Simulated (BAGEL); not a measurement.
# C2H6AlN (SMILES CC#[N+][AlH3-]): B3LYP/6-31G(d) (density fitting with qzvpp-jkfit, spherical functions)

Aim: the energy change on altering one bond length of C2H6AlN at B3LYP/6-31G* (density fitting with qzvpp-jkfit, spherical functions), from 2 runs. 

Program for the calculation: BAGEL 1.2.2.

4 further runs of the same task are left out: 3 that didn't finish, 1 set aside as unsound or not needed.

## Step 1: The molecule

The species is C2H6AlN (10 atoms), meant as a singlet with charge 0. SMILES: `CC#[N+][AlH3-]`. The coordinates come from a PBE0-D4/def2-TZVP relaxation.

Bond lengths: C1–C2 1.442 Å, C2–N3 1.143 Å, N3–Al4 2.024 Å, C1–H5 1.091 Å, C1–H6 1.091 Å, C1–H7 1.091 Å, Al4–H8 1.600 Å, Al4–H9 1.600 Å, Al4–H10 1.600 Å. Some angles: C1–C2–N3 180.0°, C2–N3–Al4 179.8°, C2–C1–H5 109.6°, C2–C1–H6 109.7°, C2–C1–H7 109.6°, N3–Al4–H8 99.2°, N3–Al4–H9 99.2°, N3–Al4–H10 99.2°, H5–C1–H6 109.3°, H5–C1–H7 109.3°.

## Step 2: The energy at B3LYP/6-31G(d) (density fitting with qzvpp-jkfit, spherical functions)

The input, dft.json:

```json
{ "bagel" : [

{
  "title" : "molecule",
  "basis" : "6-31gs.json",
  "df_basis" : "qzvpp-jkfit",
  "angstrom" : true,
  "geometry" : [
    { "atom" : "C", "xyz" : [      -0.999500,       1.544300,      -1.216600 ] },
    { "atom" : "C", "xyz" : [      -0.344500,       0.533500,      -0.424400 ] },
    { "atom" : "N", "xyz" : [       0.175300,      -0.267700,       0.204000 ] },
    { "atom" : "Al", "xyz" : [       1.099600,      -1.682300,       1.317900 ] },
    { "atom" : "H", "xyz" : [      -1.498900,       2.258500,      -0.560000 ] },
    { "atom" : "H", "xyz" : [      -1.738400,       1.077100,      -1.869700 ] },
    { "atom" : "H", "xyz" : [      -0.261100,       2.069000,      -1.825000 ] },
    { "atom" : "H", "xyz" : [       0.538100,      -2.991100,       0.588600 ] },
    { "atom" : "H", "xyz" : [       0.491000,      -1.317100,       2.752000 ] },
    { "atom" : "H", "xyz" : [       2.621300,      -1.275300,       1.036200 ] }
  ]
},

{
  "title" : "ks",
  "xc_func" : "b3lyp"
},

{
  "title" : "print",
  "file" : "orbitals.molden",
  "orbitals" : true
}

]}
```

The basis set 6-31G* is read from a file made from the Basis Set Exchange's data (not shown).

On the command line:

```bash
$ BAGEL_NUM_THREADS=1 BAGEL dft.json > dft.out
```

What it wrote:

```text
* using 1 threads per process

  ===============================================================
  ===============================================================

  *** Geometry ***

  { "atom" : "C", "xyz" : [     -1.888781,      2.918304,     -2.299041 ] },
  { "atom" : "C", "xyz" : [     -0.651011,      1.008169,     -0.802000 ] },
  { "atom" : "N", "xyz" : [      0.331269,     -0.505880,      0.385504 ] },
  { "atom" : "Al", "xyz" : [      2.077943,     -3.179086,      2.490470 ] },
  { "atom" : "H", "xyz" : [     -2.832510,      4.267946,     -1.058247 ] },
  { "atom" : "H", "xyz" : [     -3.285100,      2.035424,     -3.533221 ] },
  { "atom" : "H", "xyz" : [     -0.493407,      3.909843,     -3.448750 ] },
  { "atom" : "H", "xyz" : [      1.016862,     -5.652360,      1.112293 ] },
  { "atom" : "H", "xyz" : [      0.927856,     -2.488958,      5.200526 ] },
  { "atom" : "H", "xyz" : [      4.953539,     -2.409968,      1.958134 ] },

  Number of auxiliary basis functions:      463

  Since a DF basis is specified, we compute 2- and 3-index integrals:
    o Being stored without compression. Storage requirement is 0.019 GB

  Number of basis functions:       72
  Number of electrons      :       38

    * METHOD: MOLECULE                             0.26

  *** Kohn-Sham DFT ***

    * Removing 16516 points whose weight is below 1.00e-10
    * Grid points: 132544

  === Nuclear Repulsion ===
   131.5842835285

       - DIIS with orbital gradients will be used.

  === KS iteration (b3lyp / 6-31gs.json) ===
      0       -340.55018953          0.17577039           0.46
      1       -347.40546184          0.10380384           0.68
      2       -257.69059836          0.28609225           0.42
      3       -354.19335904          0.17100226           0.45
      4       -360.06307680          0.13654568           0.38
      5       -363.09320873          0.12402067           0.38
      6       -363.66697385          0.12474180           0.36
      7       -316.94567702          0.09123646           0.37
      8       -295.32398402          0.17811144           0.39
      9       -360.61706269          0.12310784           0.37
[... 56 lines of this table left out ...]
     66       -376.98886056          0.00000013           0.33
     67       -376.98886056          0.00000019           0.32
     68       -376.98886056          0.00000002           0.32
     69       -376.98886056          0.00000000           0.33
    * SCF iteration converged.

    * Permanent dipole moment:
           (    1.486357,    -2.283687,     1.794265) a.u.

    * METHOD: KS                                  26.95

    * METHOD: PRINT                                0.01

  ===============================================================
```

Run time: 28 s. Hardware: 1 thread of Intel Xeon 6975P-C (Granite Rapids), shared host; peak memory 0.44 GiB.

## Step 3: The distorted shape

The input, calc.json:

```json
{ "bagel" : [

{
  "title" : "molecule",
  "basis" : "6-31gs.json",
  "df_basis" : "qzvpp-jkfit",
  "angstrom" : true,
  "geometry" : [
    { "atom" : "C", "xyz" : [      -1.110281,       1.465580,      -1.125322 ] },
    { "atom" : "C", "xyz" : [      -0.455281,       0.454780,      -0.333122 ] },
    { "atom" : "N", "xyz" : [       0.064519,      -0.346420,       0.295278 ] },
    { "atom" : "Al", "xyz" : [       0.988819,      -1.761020,       1.409178 ] },
    { "atom" : "H", "xyz" : [      -1.609681,       2.179780,      -0.468722 ] },
    { "atom" : "H", "xyz" : [      -1.849181,       0.998380,      -1.778422 ] },
    { "atom" : "H", "xyz" : [      -0.261100,       2.069000,      -1.825000 ] },
    { "atom" : "H", "xyz" : [       0.427319,      -3.069820,       0.679878 ] },
    { "atom" : "H", "xyz" : [       0.380219,      -1.395820,       2.843278 ] },
    { "atom" : "H", "xyz" : [       2.510519,      -1.354020,       1.127478 ] }
  ]
},

{
  "title" : "ks",
  "xc_func" : "b3lyp"
},

{
  "title" : "print",
  "file" : "orbitals.molden",
  "orbitals" : true
}

]}
```

The basis set 6-31G* is read from a file made from the Basis Set Exchange's data (not shown).

On the command line:

```bash
$ BAGEL_NUM_THREADS=1 BAGEL calc.json > calc.out
```

What it wrote:

```text
* using 1 threads per process

  ===============================================================
  ===============================================================

  *** Geometry ***

  { "atom" : "C", "xyz" : [     -2.098127,      2.769545,     -2.126550 ] },
  { "atom" : "C", "xyz" : [     -0.860356,      0.859410,     -0.629509 ] },
  { "atom" : "N", "xyz" : [      0.121923,     -0.654639,      0.557995 ] },
  { "atom" : "Al", "xyz" : [      1.868597,     -3.327846,      2.662960 ] },
  { "atom" : "H", "xyz" : [     -3.041856,      4.119187,     -0.885756 ] },
  { "atom" : "H", "xyz" : [     -3.494446,      1.886665,     -3.360731 ] },
  { "atom" : "H", "xyz" : [     -0.493407,      3.909843,     -3.448750 ] },
  { "atom" : "H", "xyz" : [      0.807516,     -5.801119,      1.284783 ] },
  { "atom" : "H", "xyz" : [      0.718510,     -2.637718,      5.373017 ] },
  { "atom" : "H", "xyz" : [      4.744193,     -2.558727,      2.130625 ] },

  Number of auxiliary basis functions:      463

  Since a DF basis is specified, we compute 2- and 3-index integrals:
    o Being stored without compression. Storage requirement is 0.019 GB

  Number of basis functions:       72
  Number of electrons      :       38

    * METHOD: MOLECULE                             0.15

  *** Kohn-Sham DFT ***

    * Removing 16298 points whose weight is below 1.00e-10
    * Grid points: 132762

  === Nuclear Repulsion ===
   131.0095927534

       - DIIS with orbital gradients will be used.

  === KS iteration (b3lyp / 6-31gs.json) ===
      0       -339.31450726          0.18252622           0.32
      1       -349.79139012          0.10106252           0.31
      2       -325.36242654          0.18849244           0.50
      3       -358.99757885          0.15025794           0.34
      4       -358.65403585          0.18696313           0.34
      5       -365.74677882          0.14118703           0.37
      6       -365.92680045          0.14161659           0.36
      7       -344.07181431          0.10715444           0.35
      8       -364.10839717          0.10686756           0.39
      9       -367.54048771          0.09249934           0.35
     10       -370.73411668          0.09218128           0.34
     11       -369.29840646          0.10923818           0.33
     12       -376.73968818          0.02455011           0.33
     13       -376.76735231          0.02447546           0.34
     14       -376.91643656          0.01406601           0.33
     15       -376.97649458          0.00095428           0.34
     16       -376.97700983          0.00033669           0.33
     17       -376.97705930          0.00007951           0.34
     18       -376.97706113          0.00004626           0.33
     19       -376.97706190          0.00000531           0.33
     20       -376.97706191          0.00000335           0.34
     21       -376.97706191          0.00000208           0.33
     22       -376.97706191          0.00000015           0.33
     23       -376.97706191          0.00000004           0.33
     24       -376.97706191          0.00000002           0.32
     25       -376.97706191          0.00000001           0.32
    * SCF iteration converged.

    * Permanent dipole moment:
           (    1.481626,    -2.281101,     1.792341) a.u.

    * METHOD: KS                                   9.50

    * METHOD: PRINT                                0.01

  ===============================================================
```

It took 10 s on 1 thread of Intel Xeon 6975P-C (Granite Rapids), shared host; peak memory 0.44 GiB.

## Step 4: What came out

Level: B3LYP/6-31G* (density fitting with qzvpp-jkfit, spherical functions).

```
                                                         quantity          value
                                        first shape: total energy  -376.98886 Eh
                                       first shape: dipole moment         8.29 D
                                         first shape: HOMO energy       -6.90 eV
                                         first shape: LUMO energy       -0.80 eV
                                       first shape: HOMO–LUMO gap        6.09 eV
                                    distorted shape: total energy  -376.97706 Eh
                                   distorted shape: dipole moment         8.28 D
                                     distorted shape: HOMO energy       -6.90 eV
                                     distorted shape: LUMO energy       -1.10 eV
                                   distorted shape: HOMO–LUMO gap        5.80 eV
energy change with the C1–H7 bond stretched from 1.091 to 1.255 Å       0.321 eV
```

**Reading.** With the C1–H7 bond stretched from 1.091 to 1.255 Å the energy rises by 0.32 eV (31.0 kJ/mol). The first shape isn't relaxed at this level, so the change isn't measured from a minimum.
